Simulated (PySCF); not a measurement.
# TMS (C₄H₁₂Si): NMR shifts at several levels of theory


Computed with PySCF 2.14.0, with density-fitted response routines of our own, on a single molecule in the gas phase. Atoms count from 0, in the outputs and in this text.

### Step 1. The starting structure

17 atoms, charge 0, multiplicity 1; geometry from: GFN2-xTB.

Bonds of the start (Å): C0–Si1 1.91, Si1–C2 1.91, Si1–C3 1.91, Si1–C4 1.91, C0–H5 1.09, C0–H6 1.09, C0–H7 1.09, C2–H8 1.09, C2–H9 1.09, C2–H10 1.09, C3–H11 1.09, C3–H12 1.09, C3–H13 1.09, C4–H14 1.09, C4–H15 1.09, C4–H16 1.09.

### Step 2. NMR shieldings: wB97X-D/6-31G*

Job settings and geometry (Å):

```
{"job": {"kind": "nmr", "xc": "wB97X-D", "basis": "6-31G*", "pop": false}, "charge": 0, "multiplicity": 1}
C     -0.406572    -1.213421    -1.419378
Si    -0.001168    -0.000673    -0.001754
C      0.008130     1.785545    -0.675355
C     -1.319794    -0.154927     1.370252
C      1.716091    -0.415535     0.721562
H     -1.379676    -1.003559    -1.853159
H     -0.418731    -2.241638    -1.070248
H      0.327027    -1.147965    -2.217335
H      0.242457     2.501867     0.106393
H     -0.958122     2.057909    -1.089187
H      0.746490     1.907664    -1.462097
H     -2.312057     0.075313     0.994143
H     -1.350945    -1.160472     1.779082
H     -1.116988     0.525824     2.191677
H      1.746276    -1.426357     1.117085
H      2.493128    -0.336762    -0.032799
H      1.977455     0.259220     1.531210
```

With the program's defaults for keys left out, this is: GIAO wB97X-D/6-31G* NMR shielding, non-relativistic, gas phase.

The run is started by

```console
$ OMP_NUM_THREADS=1 python probes_run.py task.json out
```

The driver reads the jobs from task.json and runs them one after another.

Standard output:

```text
coarse grid: 13408 points
cycle   1  E = -449.1180645902  dE =  1.285e-01  |g| = 4.052e-01  |ddm| = 3.209e+00
cycle   2  E = -449.1420608038  dE = -2.400e-02  |g| = 2.719e-01  |ddm| = 5.322e-01
cycle   3  E = -449.1608074700  dE = -1.875e-02  |g| = 1.585e-02  |ddm| = 2.131e-01
cycle   4  E = -449.1609171409  dE = -1.097e-04  |g| = 1.233e-03  |ddm| = 3.473e-02
cycle   5  E = -449.1609180911  dE = -9.503e-07  |g| = 2.748e-04  |ddm| = 4.216e-03
final grid: 121224 points
cycle   6  E = -449.1096752410  dE = -8.877e-05  |g| = 6.012e-03  |ddm| = 2.848e-02
cycle   7  E = -449.1096810695  dE = -5.829e-06  |g| = 4.329e-03  |ddm| = 8.030e-03
cycle   8  E = -449.1096856913  dE = -4.622e-06  |g| = 2.432e-04  |ddm| = 3.203e-03
cycle   9  E = -449.1096857226  dE = -3.124e-08  |g| = 5.918e-05  |ddm| = 5.383e-04
cycle  10  E = -449.1096857237  dE = -1.135e-09  |g| = 1.629e-05  |ddm| = 9.515e-05
cycle  11  E = -449.1096857238  dE = -9.629e-11  |g| = 6.128e-06  |ddm| = 3.526e-05
converged SCF energy = -449.1096857238

GIAO shielding tensors (ppm)
atom      isotropic    diamagn.    paramagn.     s11        s22        s33       span
  0 C      196.880     251.494     -54.614    194.569    194.638    201.432      6.863
  1 Si     417.788     881.042    -463.254    417.534    417.759    418.070      0.536
  2 C      196.845     251.503     -54.658    194.512    194.599    201.423      6.911
  3 C      196.845     251.484     -54.639    194.530    194.573    201.432      6.902
  4 C      196.843     251.491     -54.648    194.498    194.600    201.431      6.933
  5 H       32.515      31.060       1.455     28.227     30.135     39.182     10.955
  6 H       32.512      31.056       1.456     28.222     30.127     39.187     10.965
  7 H       32.516      31.065       1.451     28.231     30.140     39.179     10.948
  8 H       32.519      31.076       1.442     28.232     30.142     39.182     10.950
  9 H       32.517      31.070       1.447     28.236     30.133     39.184     10.948
 10 H       32.518      31.073       1.446     28.234     30.138     39.184     10.951
 11 H       32.520      31.068       1.452     28.233     30.135     39.193     10.960
 12 H       32.515      31.064       1.451     28.230     30.129     39.186     10.956
 13 H       32.516      31.073       1.443     28.234     30.144     39.171     10.938
 14 H       32.517      31.071       1.446     28.236     30.131     39.185     10.949
 15 H       32.519      31.071       1.448     28.232     30.136     39.189     10.957
 16 H       32.520      31.079       1.441     28.236     30.146     39.179     10.943
```

Wall time 7.8 s (1 thread, shared host).

Shifts follow as δ = σ(reference) − σ, with reference shieldings (ppm) from runs at the same level and on the same kind of geometry: 1H TMS 32.52, 13C TMS 196.9, 29Si TMS 417.8. The references are single molecules in the gas phase. This molecule is itself the reference for 13C, 1H, 29Si, where its shift is zero by definition. Atoms listed in one row are averaged.

```csv
atoms,environment,σ (ppm),δ (ppm)
"C0, C2, C3, C4",methyl carbon bonded to Si,196.9,0.0
"H5, H6, H7, H8, H9 and 7 more",hydrogen on a methyl carbon bonded to Si,32.52,0.00
Si1,silicon bonded to 4 C,417.8,0.0
```

### Step 3. NMR shieldings: LC-wPBE/6-31G*

Settings changed since step 2:

```diff
@@ -1,2 +1,2 @@
-{"job": {"kind": "nmr", "xc": "wB97X-D", "basis": "6-31G*", "pop": false}, "charge": 0, "multiplicity": 1}
+{"job": {"kind": "nmr", "xc": "LC-wPBE", "basis": "6-31G*", "pop": false}, "charge": 0, "multiplicity": 1}
 C     -0.406572    -1.213421    -1.419378
```

Method: GIAO LC-wPBE/6-31G* NMR shielding, non-relativistic, gas phase.

Standard output:

```text
coarse grid: 13408 points
cycle   1  E = -449.0106598338  dE =  2.007e-01  |g| = 3.344e-01  |ddm| = 3.186e+00
cycle   2  E = -449.0350184501  dE = -2.436e-02  |g| = 1.739e-01  |ddm| = 4.131e-01
cycle   3  E = -449.0428186557  dE = -7.800e-03  |g| = 2.657e-02  |ddm| = 1.493e-01
cycle   4  E = -449.0430858973  dE = -2.672e-04  |g| = 1.879e-03  |ddm| = 4.887e-02
cycle   5  E = -449.0430879602  dE = -2.063e-06  |g| = 3.650e-04  |ddm| = 6.140e-03
final grid: 121224 points
cycle   6  E = -448.9780913821  dE = -3.978e-05  |g| = 5.308e-03  |ddm| = 1.700e-02
cycle   7  E = -448.9780962048  dE = -4.823e-06  |g| = 3.553e-03  |ddm| = 6.885e-03
cycle   8  E = -448.9780992556  dE = -3.051e-06  |g| = 1.975e-04  |ddm| = 2.410e-03
cycle   9  E = -448.9780993026  dE = -4.697e-08  |g| = 3.974e-05  |ddm| = 4.738e-04
cycle  10  E = -448.9780992763  dE =  2.630e-08  |g| = 8.992e-06  |ddm| = 7.031e-05
cycle  11  E = -448.9780992763  dE = -3.956e-11  |g| = 1.184e-06  |ddm| = 3.098e-05
converged SCF energy = -448.9780992763

GIAO shielding tensors (ppm)
atom      isotropic    diamagn.    paramagn.     s11        s22        s33       span
  0 C      200.774     251.648     -50.874    198.793    198.858    204.670      5.878
  1 Si     418.536     881.260    -462.724    418.272    418.511    418.825      0.553
  2 C      200.738     251.655     -50.917    198.738    198.819    204.657      5.919
  3 C      200.739     251.637     -50.898    198.753    198.796    204.667      5.913
  4 C      200.738     251.645     -50.907    198.726    198.822    204.667      5.941
  5 H       32.467      30.991       1.476     28.013     30.004     39.384     11.371
  6 H       32.464      30.987       1.477     28.008     29.995     39.389     11.381
  7 H       32.468      30.996       1.472     28.016     30.008     39.380     11.363
  8 H       32.470      31.007       1.463     28.017     30.010     39.383     11.366
  9 H       32.469      31.001       1.468     28.021     30.001     39.385     11.364
 10 H       32.471      31.004       1.467     28.021     30.007     39.386     11.365
 11 H       32.472      30.998       1.473     28.019     30.002     39.394     11.375
 12 H       32.467      30.995       1.472     28.015     29.997     39.387     11.372
 13 H       32.468      31.004       1.464     28.019     30.012     39.372     11.353
 14 H       32.469      31.002       1.467     28.021     29.999     39.386     11.365
 15 H       32.471      31.002       1.469     28.018     30.004     39.391     11.372
 16 H       32.472      31.010       1.462     28.021     30.014     39.380     11.359
```

Wall time 11 s (1 thread, shared host).

In short: δ C0 0.0, Si1 0.0, H5 0.00 ppm (means over like atoms).

### Step 4. Nuclear shieldings: HSE06/6-31G*

Settings changed since step 3:

```diff
@@ -1,2 +1,2 @@
-{"job": {"kind": "nmr", "xc": "LC-wPBE", "basis": "6-31G*", "pop": false}, "charge": 0, "multiplicity": 1}
+{"job": {"kind": "nmr", "xc": "HSE06", "basis": "6-31G*", "pop": false}, "charge": 0, "multiplicity": 1}
 C     -0.406572    -1.213421    -1.419378
```

With the program's defaults for keys left out, this is: GIAO HSE06/6-31G* NMR shielding, non-relativistic, gas phase.

Standard output:

```text
coarse grid: 13408 points
cycle   1  E = -448.8095750005  dE = -2.233e-03  |g| = 6.278e-01  |ddm| = 3.255e+00
cycle   2  E = -448.7818844598  dE =  2.769e-02  |g| = 6.952e-01  |ddm| = 1.224e+00
cycle   3  E = -448.9141629060  dE = -1.323e-01  |g| = 9.969e-03  |ddm| = 6.587e-01
cycle   4  E = -448.9141894316  dE = -2.653e-05  |g| = 4.114e-03  |ddm| = 1.862e-02
cycle   5  E = -448.9141948131  dE = -5.382e-06  |g| = 3.506e-04  |ddm| = 6.244e-03
final grid: 121224 points
cycle   6  E = -448.8629320500  dE = -2.435e-05  |g| = 7.112e-03  |ddm| = 1.768e-02
cycle   7  E = -448.8629275273  dE =  4.523e-06  |g| = 8.257e-03  |ddm| = 1.339e-02
cycle   8  E = -448.8629454985  dE = -1.797e-05  |g| = 9.629e-05  |ddm| = 6.938e-03
cycle   9  E = -448.8629455001  dE = -1.668e-09  |g| = 5.505e-05  |ddm| = 1.858e-04
cycle  10  E = -448.8629455011  dE = -9.376e-10  |g| = 5.395e-06  |ddm| = 7.590e-05
converged SCF energy = -448.8629455011

GIAO shielding tensors (ppm)
atom      isotropic    diamagn.    paramagn.     s11        s22        s33       span
  0 C      195.819     251.237     -55.418    193.307    193.382    200.768      7.461
  1 Si     415.235     881.245    -466.009    414.970    415.211    415.525      0.555
  2 C      195.787     251.246     -55.459    193.256    193.343    200.763      7.508
  3 C      195.788     251.227     -55.439    193.278    193.315    200.772      7.495
  4 C      195.786     251.234     -55.448    193.240    193.348    200.771      7.530
  5 H       32.408      30.935       1.473     28.134     30.027     39.061     10.928
  6 H       32.405      30.931       1.474     28.129     30.019     39.066     10.937
  7 H       32.409      30.939       1.470     28.137     30.032     39.057     10.920
  8 H       32.411      30.950       1.461     28.138     30.034     39.061     10.923
  9 H       32.409      30.944       1.466     28.141     30.024     39.062     10.921
 10 H       32.412      30.947       1.464     28.141     30.031     39.063     10.922
 11 H       32.412      30.941       1.471     28.139     30.026     39.072     10.932
 12 H       32.407      30.939       1.469     28.136     30.021     39.065     10.929
 13 H       32.409      30.947       1.462     28.140     30.036     39.050     10.910
 14 H       32.409      30.945       1.465     28.142     30.023     39.064     10.922
 15 H       32.411      30.945       1.467     28.139     30.028     39.068     10.929
 16 H       32.413      30.952       1.460     28.142     30.037     39.058     10.916
```

It took 11 s on 1 thread, shared host.

Key values: δ C0 0.0, Si1 0.0, H5 0.00 ppm (means over like atoms).

### Step 5. Nuclear shieldings: revPBE/6-31G*

Settings changed since step 4:

```diff
@@ -1,2 +1,2 @@
-{"job": {"kind": "nmr", "xc": "HSE06", "basis": "6-31G*", "pop": false}, "charge": 0, "multiplicity": 1}
+{"job": {"kind": "nmr", "xc": "revPBE", "basis": "6-31G*", "pop": false}, "charge": 0, "multiplicity": 1}
 C     -0.406572    -1.213421    -1.419378
```

Method: GIAO revPBE/6-31G* NMR shielding, non-relativistic, gas phase.

Standard output:

```text
coarse grid: 13408 points
cycle   1  E = -448.9384137596  dE = -3.080e-02  |g| = 8.081e-01  |ddm| = 3.333e+00
cycle   2  E = -448.7574476958  dE =  1.810e-01  |g| = 1.121e+00  |ddm| = 1.898e+00
cycle   3  E = -449.1135954974  dE = -3.561e-01  |g| = 2.046e-02  |ddm| = 1.161e+00
cycle   4  E = -449.1136812671  dE = -8.577e-05  |g| = 1.151e-02  |ddm| = 3.919e-02
cycle   5  E = -449.1137243639  dE = -4.310e-05  |g| = 5.091e-04  |ddm| = 1.637e-02
cycle   6  E = -449.1137244361  dE = -7.222e-08  |g| = 1.644e-04  |ddm| = 1.025e-03
final grid: 121224 points
cycle   7  E = -449.0406362582  dE = -1.280e-05  |g| = 1.492e-02  |ddm| = 2.645e-02
cycle   8  E = -449.0405720356  dE =  6.422e-05  |g| = 2.155e-02  |ddm| = 3.278e-02
cycle   9  E = -449.0406952645  dE = -1.232e-04  |g| = 1.556e-04  |ddm| = 1.936e-02
cycle  10  E = -449.0406952694  dE = -4.909e-09  |g| = 6.305e-05  |ddm| = 2.317e-04
cycle  11  E = -449.0406952704  dE = -1.003e-09  |g| = 2.158e-05  |ddm| = 8.442e-05
cycle  12  E = -449.0406952705  dE = -1.235e-10  |g| = 4.172e-06  |ddm| = 2.383e-05
converged SCF energy = -449.0406952705

GIAO shielding tensors (ppm)
atom      isotropic    diamagn.    paramagn.     s11        s22        s33       span
  0 C      192.243     250.672     -58.430    189.689    189.767    197.272      7.583
  1 Si     402.980     881.877    -478.897    402.714    402.957    403.269      0.556
  2 C      192.213     250.682     -58.469    189.641    189.726    197.272      7.631
  3 C      192.215     250.662     -58.447    189.666    189.697    197.282      7.615
  4 C      192.212     250.668     -58.456    189.624    189.733    197.278      7.654
  5 H       32.446      31.032       1.414     28.352     30.139     38.845     10.494
  6 H       32.443      31.029       1.414     28.347     30.132     38.850     10.503
  7 H       32.447      31.036       1.411     28.355     30.144     38.842     10.487
  8 H       32.449      31.048       1.402     28.356     30.146     38.846     10.489
  9 H       32.447      31.041       1.406     28.359     30.137     38.846     10.487
 10 H       32.450      31.045       1.405     28.359     30.143     38.847     10.488
 11 H       32.450      31.038       1.412     28.357     30.138     38.855     10.499
 12 H       32.446      31.037       1.409     28.354     30.134     38.850     10.496
 13 H       32.447      31.044       1.402     28.358     30.148     38.834     10.476
 14 H       32.448      31.042       1.405     28.360     30.135     38.848     10.488
 15 H       32.449      31.042       1.408     28.356     30.140     38.852     10.496
 16 H       32.451      31.049       1.401     28.360     30.149     38.843     10.483
```

It took 9.6 s on 1 thread, shared host.

In short: δ C0 0.0, Si1 0.0, H5 0.00 ppm (means over like atoms).

### Step 6. Shielding tensors: OLYP/6-31G*

Settings changed since step 5:

```diff
@@ -1,2 +1,2 @@
-{"job": {"kind": "nmr", "xc": "revPBE", "basis": "6-31G*", "pop": false}, "charge": 0, "multiplicity": 1}
+{"job": {"kind": "nmr", "xc": "OLYP", "basis": "6-31G*", "pop": false}, "charge": 0, "multiplicity": 1}
 C     -0.406572    -1.213421    -1.419378
```

Method: GIAO OLYP/6-31G* NMR shielding, non-relativistic, gas phase.

Standard output:

```text
coarse grid: 13408 points
cycle   1  E = -448.9664596342  dE = -4.720e-02  |g| = 8.001e-01  |ddm| = 3.341e+00
cycle   2  E = -448.7876789114  dE =  1.788e-01  |g| = 1.110e+00  |ddm| = 1.983e+00
cycle   3  E = -449.1411368321  dE = -3.535e-01  |g| = 2.027e-02  |ddm| = 1.208e+00
cycle   4  E = -449.1412044805  dE = -6.765e-05  |g| = 1.289e-02  |ddm| = 3.748e-02
cycle   5  E = -449.1412578254  dE = -5.334e-05  |g| = 1.104e-03  |ddm| = 1.890e-02
cycle   6  E = -449.1412582545  dE = -4.292e-07  |g| = 1.679e-04  |ddm| = 2.324e-03
final grid: 121224 points
cycle   7  E = -449.0667541189  dE = -3.188e-05  |g| = 1.247e-02  |ddm| = 2.721e-02
cycle   8  E = -449.0667120782  dE =  4.204e-05  |g| = 1.762e-02  |ddm| = 2.786e-02
cycle   9  E = -449.0667955889  dE = -8.351e-05  |g| = 1.845e-04  |ddm| = 1.653e-02
cycle  10  E = -449.0667955950  dE = -6.116e-09  |g| = 9.033e-05  |ddm| = 2.831e-04
cycle  11  E = -449.0667955973  dE = -2.264e-09  |g| = 2.132e-05  |ddm| = 1.195e-04
cycle  12  E = -449.0667955974  dE = -1.221e-10  |g| = 5.670e-06  |ddm| = 2.585e-05
converged SCF energy = -449.0667955974

GIAO shielding tensors (ppm)
atom      isotropic    diamagn.    paramagn.     s11        s22        s33       span
  0 C      191.919     251.090     -59.170    189.410    189.488    196.860      7.450
  1 Si     401.365     881.171    -479.807    401.094    401.344    401.656      0.561
  2 C      191.894     251.101     -59.207    189.367    189.450    196.866      7.498
  3 C      191.895     251.081     -59.186    189.395    189.418    196.874      7.479
  4 C      191.892     251.087     -59.195    189.350    189.457    196.870      7.519
  5 H       32.478      31.151       1.327     28.433     30.183     38.819     10.386
  6 H       32.476      31.148       1.328     28.428     30.176     38.823     10.395
  7 H       32.480      31.155       1.325     28.436     30.188     38.815     10.379
  8 H       32.482      31.167       1.315     28.438     30.190     38.819     10.381
  9 H       32.480      31.160       1.320     28.441     30.180     38.820     10.379
 10 H       32.482      31.164       1.319     28.440     30.186     38.821     10.381
 11 H       32.483      31.157       1.325     28.438     30.182     38.829     10.391
 12 H       32.479      31.156       1.323     28.436     30.177     38.824     10.388
 13 H       32.479      31.164       1.315     28.439     30.191     38.808     10.369
 14 H       32.481      31.162       1.319     28.441     30.179     38.822     10.380
 15 H       32.482      31.161       1.321     28.438     30.183     38.825     10.388
 16 H       32.483      31.169       1.314     28.441     30.193     38.816     10.375
```

Run time: 9.1 s. Hardware: 1 thread, shared host.

In short: δ C0 0.0, Si1 0.0, H5 0.00 ppm (means over like atoms).

### Step 7. NMR shieldings: HCTH407/6-31G*

Settings changed since step 6:

```diff
@@ -1,2 +1,2 @@
-{"job": {"kind": "nmr", "xc": "OLYP", "basis": "6-31G*", "pop": false}, "charge": 0, "multiplicity": 1}
+{"job": {"kind": "nmr", "xc": "HCTH407", "basis": "6-31G*", "pop": false}, "charge": 0, "multiplicity": 1}
 C     -0.406572    -1.213421    -1.419378
```

With the program's defaults for keys left out, this is: GIAO HCTH407/6-31G* NMR shielding, non-relativistic, gas phase.

Standard output:

```text
coarse grid: 13408 points
cycle   1  E = -449.0961234764  dE = -5.228e-02  |g| = 8.068e-01  |ddm| = 3.347e+00
cycle   2  E = -448.9243614494  dE =  1.718e-01  |g| = 1.103e+00  |ddm| = 1.972e+00
cycle   3  E = -449.2747013367  dE = -3.503e-01  |g| = 2.199e-02  |ddm| = 1.197e+00
cycle   4  E = -449.2747918571  dE = -9.052e-05  |g| = 1.425e-02  |ddm| = 4.590e-02
cycle   5  E = -449.2748581546  dE = -6.630e-05  |g| = 6.886e-04  |ddm| = 2.064e-02
cycle   6  E = -449.2748582902  dE = -1.356e-07  |g| = 1.865e-04  |ddm| = 1.366e-03
final grid: 121224 points
cycle   7  E = -449.2090826660  dE = -5.533e-05  |g| = 6.863e-03  |ddm| = 2.508e-02
cycle   8  E = -449.2090707879  dE =  1.188e-05  |g| = 9.553e-03  |ddm| = 1.498e-02
cycle   9  E = -449.2090953071  dE = -2.452e-05  |g| = 2.513e-04  |ddm| = 8.774e-03
cycle  10  E = -449.2090953229  dE = -1.577e-08  |g| = 1.104e-04  |ddm| = 4.508e-04
cycle  11  E = -449.2090953265  dE = -3.689e-09  |g| = 1.936e-05  |ddm| = 1.608e-04
cycle  12  E = -449.2090953266  dE = -9.265e-11  |g| = 7.375e-06  |ddm| = 2.577e-05
converged SCF energy = -449.2090953266

GIAO shielding tensors (ppm)
atom      isotropic    diamagn.    paramagn.     s11        s22        s33       span
  0 C      191.611     251.073     -59.462    188.878    188.956    196.999      8.121
  1 Si     402.022     881.122    -479.100    401.755    402.000    402.310      0.555
  2 C      191.583     251.084     -59.500    188.832    188.916    197.002      8.170
  3 C      191.584     251.063     -59.479    188.859    188.885    197.009      8.150
  4 C      191.581     251.070     -59.489    188.814    188.923    197.006      8.192
  5 H       32.415      31.083       1.332     28.373     30.124     38.748     10.376
  6 H       32.412      31.080       1.332     28.368     30.117     38.752     10.385
  7 H       32.417      31.087       1.329     28.376     30.129     38.745     10.368
  8 H       32.419      31.100       1.319     28.378     30.131     38.748     10.370
  9 H       32.417      31.092       1.324     28.381     30.121     38.749     10.368
 10 H       32.419      31.096       1.323     28.380     30.127     38.750     10.370
 11 H       32.420      31.089       1.330     28.378     30.123     38.758     10.380
 12 H       32.415      31.088       1.328     28.375     30.118     38.753     10.377
 13 H       32.416      31.096       1.320     28.379     30.132     38.737     10.358
 14 H       32.417      31.094       1.323     28.381     30.120     38.751     10.370
 15 H       32.419      31.093       1.326     28.377     30.124     38.755     10.377
 16 H       32.420      31.102       1.319     28.381     30.134     38.745     10.364
```

It took 9.2 s on 1 thread, shared host.

In short: δ C0 0.0, Si1 0.0, H5 0.00 ppm (means over like atoms).

(Continued in part 2 of 2.)
